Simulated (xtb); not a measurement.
# C2H6FNSi (SMILES FC/C=N\[SiH3]) at GFN0-xTB

Aim: the vertical singlet–triplet gap of C2H6FNSi at GFN0-xTB, from 2 runs. 

The results are computed with xtb 6.7.1.

19 further runs of the same task are left out: 19 set aside as unsound or not needed.

### 1 The system as given

C2H6FNSi has 11 atoms, charge 0, and is taken as a singlet. SMILES: `FC/C=N\[SiH3]`. The shape is that of a GFN2-xTB optimisation. This is one conformer, not always the lowest.

Bond lengths: F1–C2 1.369 Å, C2–C3 1.501 Å, C3–N4 1.247 Å, N4–Si5 1.731 Å, C2–H6 1.097 Å, C2–H7 1.096 Å, C3–H8 1.091 Å, Si5–H9 1.457 Å, Si5–H10 1.465 Å, Si5–H11 1.465 Å. Some angles: F1–C2–C3 111.5°, C2–C3–N4 126.2°, C3–N4–Si5 132.5°, F1–C2–H6 107.6°, F1–C2–H7 107.6°, C3–C2–H6 110.4°, C3–C2–H7 110.4°, C2–C3–H8 114.6°, N4–C3–H8 119.2°, N4–Si5–H9 102.8°.

### 2 Energy and forces at GFN0-xTB

.CHRG

```
0
```

.UHF

```
0
```

coord

```
$coord angs
    -1.7868800     1.1345300    -1.8845900  F
    -0.9431100     0.8484900    -0.8451400  C
    -0.4130200    -0.5530200    -0.9372000  C
     0.3723300    -1.0978600    -0.1357800  N
     1.1368300    -0.5396700     1.3131300  Si
    -1.5060200     0.9839900     0.0860700  H
    -0.1199900     1.5721400    -0.8774300  H
    -0.7712700    -1.1175700    -1.7996200  H
     1.9396400    -1.6863000     1.7180500  H
     1.9607500     0.6420000     1.0446300  H
     0.1307400    -0.1867200     2.3178800  H
$end
```

On the command line:

```console
xtb coord --grad --gfn0 --json -P 1 > out.txt
```

The log of the run:

```text
* xtb version 6.7.1
   ID    Z sym.   atoms
    1    9 F      1
    2    6 C      2, 3
    3    7 N      4
    4   14 Si     5
    5    1 H      6-11

           -------------------------------------------------
          |                Calculation Setup                |
           -------------------------------------------------

          program call               : xtb coord --grad --gfn0 --json -P 1
          coordinate file            : coord
          omp threads                :                     1

########################################################################
[WARNING] Please study the warnings concerning your input carefully
-1- prog_main_parseArguments: The use of '--gfn0' is discouraged, please use '--gfn 0' next time
########################################################################

           -------------------------------------------------
          |                 G F N 0 - x T B                 |
           -------------------------------------------------

      * Hamiltonian:
        H0-scaling (s, p, d)           2.000000    2.486800    2.270000
        zeta-weighting                 1.000000
      * Dispersion:
        s8                             2.850000
        a1                             0.800000
        a2                             4.600000
        s9                             0.000000
      * Repulsion:
        kExp                           1.500000
        rExp                           1.000000
      * Coulomb:
        alpha                          0.000000
        third order                    atomic
        anisotropic                    false
      * Polar bond correction:
        rad-shift                      0.053700
        strength                      -0.012900
        en-exp                         3.484700
        en-scale                       0.509700

          ...................................................
          :                      SETUP                      :
          :.................................................:
          :  # basis functions                  38          :
          :  # atomic orbitals                  37          :
          :  # shells                           23          :
          :  # electrons                        30          :
          :  electronic temp.          300.0000000     K    :
          :  accuracy                    1.0000000          :
          :  -> integral cutoff          0.2500000E+02      :
          :  -> integral neglect         0.1000000E-07      :
          ...................................................
  Checking positiv definite overlap ...  done.

         #    Occupation            Energy/Eh            Energy/eV
      -------------------------------------------------------------
         1        2.0000           -0.8150911             -22.1798
       ...           ...                  ...                  ...
         9        2.0000           -0.4881036             -13.2820
        10        2.0000           -0.4787965             -13.0287
        11        2.0000           -0.4749511             -12.9241
        12        2.0000           -0.4724603             -12.8563
        13        2.0000           -0.4436149             -12.0714
        14        2.0000           -0.4326571             -11.7732
        15        2.0000           -0.4171800             -11.3520 (HOMO)
        16                         -0.2939087              -7.9977 (LUMO)
        17                         -0.2212591              -6.0208
        18                         -0.2143938              -5.8340
        19                         -0.2090382              -5.6882
        20                         -0.1385955              -3.7714
       ...                                ...                  ...
        37                          0.8042942              21.8860
      -------------------------------------------------------------
                  HL-Gap            0.1232713 Eh            3.3544 eV
             Fermi-level            0.0000000 Eh            0.0000 eV

 EHT (total)                   0 d,  0 h,  0 min,  0.003 sec
 EHT setup                      ...        0 min,  0.000 sec (  3.627%)
 Coordination number            ...        0 min,  0.000 sec (  1.133%)
 EEQ model density              ...        0 min,  0.000 sec (  1.445%)
 D4 Dispersion                  ...        0 min,  0.000 sec (  4.438%)
 Integral evaluation            ...        0 min,  0.001 sec ( 30.240%)
 Cholesky factorization         ...        0 min,  0.000 sec (  1.248%)
 Zeroth order Hamiltonian       ...        0 min,  0.000 sec ( 12.221%)
 Gradient calculation           ...        0 min,  0.001 sec ( 42.068%)

         :::::::::::::::::::::::::::::::::::::::::::::::::::::
         ::                     SUMMARY                     ::
         :::::::::::::::::::::::::::::::::::::::::::::::::::::
         :: total energy             -16.218069628790 Eh    ::
         :: gradient norm              0.045683095631 Eh/a0 ::
         :: HOMO-LUMO gap              3.354382448976 eV    ::
         ::.................................................::
         :: H0 energy                -16.240165209652 Eh    ::
         :: repulsion energy           0.176283791238 Eh    ::
         :: electrostat energy        -0.128440243017 Eh    ::
         :: -> Gsolv                   0.000000000000 Eh    ::
         ::    -> Gsasa                0.000000000000 Eh    ::
         ::    -> Gshift               0.000000000000 Eh    ::
         :: dispersion energy         -0.002702379877 Eh    ::
         :: short-range corr.         -0.023045587482 Eh    ::
         :: add. restraining           0.000000000000 Eh    ::
         :: total charge               0.000000000000 e     ::
         :::::::::::::::::::::::::::::::::::::::::::::::::::::

           -------------------------------------------------
          |                Property Printout                |
           -------------------------------------------------

    * Orbital Energies and Occupations

         #    Occupation            Energy/Eh            Energy/eV
      -------------------------------------------------------------
         1        2.0000           -0.8150911             -22.1798
       ...           ...                  ...                  ...
         3        2.0000           -0.6220662             -16.9273
         4        2.0000           -0.6050506             -16.4643
         5        2.0000           -0.5822217             -15.8431
         6        2.0000           -0.5438988             -14.8002
         7        2.0000           -0.5318170             -14.4715
         8        2.0000           -0.5120760             -13.9343
         9        2.0000           -0.4881036             -13.2820
        10        2.0000           -0.4787965             -13.0287
        11        2.0000           -0.4749511             -12.9241
        12        2.0000           -0.4724603             -12.8563
        13        2.0000           -0.4436149             -12.0714
        14        2.0000           -0.4326571             -11.7732
        15        2.0000           -0.4171800             -11.3520 (HOMO)
        16                         -0.2939087              -7.9977 (LUMO)
        17                         -0.2212591              -6.0208
        18                         -0.2143938              -5.8340
        19                         -0.2090382              -5.6882
        20                         -0.1385955              -3.7714
        21                         -0.1055013              -2.8708
        22                         -0.1012388              -2.7548
        23                         -0.1011108              -2.7514
        24                         -0.0982717              -2.6741
        25                         -0.0786280              -2.1396
        26                         -0.0398649              -1.0848
       ...                                ...                  ...
        37                          0.8042942              21.8860
      -------------------------------------------------------------
                  HL-Gap            0.1232713 Eh            3.3544 eV
             Fermi-level            0.0000000 Eh            0.0000 eV

     #   Z          covCN         q      C6AA      α(0)
     1   9 F        0.784    -0.230    11.597     3.923
     2   6 C        3.610     0.026    23.000     6.997
     3   6 C        2.868     0.306    23.023     7.840
     4   7 N        1.733    -0.838    47.025    10.183
     5  14 Si       3.631     0.648   132.863    21.341
     6   1 H        0.924     0.080     1.976     2.198
     7   1 H        0.924     0.080     1.975     2.198
     8   1 H        0.924     0.107     1.719     2.050
     9   1 H        0.920    -0.039     3.837     3.064
    10   1 H        0.918    -0.071     4.654     3.374
    11   1 H        0.918    -0.070     4.622     3.363

 Mol. C6AA /au·bohr⁶  :       1715.700581
 Mol. C8AA /au·bohr⁸  :      52656.728773
 Mol. α(0) /au        :         66.530008

Wiberg/Mayer (AO) data.
largest (>0.10) Wiberg bond orders for each atom

 ---------------------------------------------------------------------------
     #   Z sym  total        # sym  WBO       # sym  WBO       # sym  WBO
 ---------------------------------------------------------------------------
     1   9 F    0.997 --     2 C    0.902
     2   6 C    3.864 --     3 C    1.003     6 H    0.949     7 H    0.949
                             1 F    0.902
     3   6 C    3.841 --     4 N    1.798     2 C    1.003     8 H    0.951
     4   7 N    2.922 --     3 C    1.798     5 Si   1.016
     5  14 Si   3.809 --     4 N    1.016    10 H    0.899    11 H    0.899
                             9 H    0.894
     6   1 H    1.006 --     2 C    0.949
     7   1 H    1.006 --     2 C    0.949
     8   1 H    1.003 --     3 C    0.951
     9   1 H    0.907 --     5 Si   0.894
    10   1 H    0.910 --     5 Si   0.899
    11   1 H    0.910 --     5 Si   0.899
 ---------------------------------------------------------------------------

Topologies differ in total number of bonds
Writing topology from bond orders to xtbtopo.mol

 dipole moment from electron density (au)
     X       Y       Z
  -0.2726   0.7236   0.0421  total (Debye):    1.968

           -------------------------------------------------
          | TOTAL ENERGY              -16.218069628790 Eh   |
          | GRADIENT NORM               0.045683095631 Eh/α |
          | HOMO-LUMO GAP               3.354382448976 eV   |
           -------------------------------------------------

------------------------------------------------------------------------
------------------------------------------------------------------------
 total:
 * wall-time:     0 d,  0 h,  0 min,  0.014 sec
 *  cpu-time:     0 d,  0 h,  0 min,  0.014 sec
 * ratio c/w:     1.000 speedup
 SCF:
 * wall-time:     0 d,  0 h,  0 min,  0.003 sec
 *  cpu-time:     0 d,  0 h,  0 min,  0.003 sec
 * ratio c/w:     0.999 speedup
```

Standard error:

```text
normal termination of xtb
```

Run time: 0.042 s. Hardware: 1 thread of Intel Xeon Platinum 8259CL at 2.50GHz (Skylake/Cascade Lake), shared host.

[end of part 1 of 2]
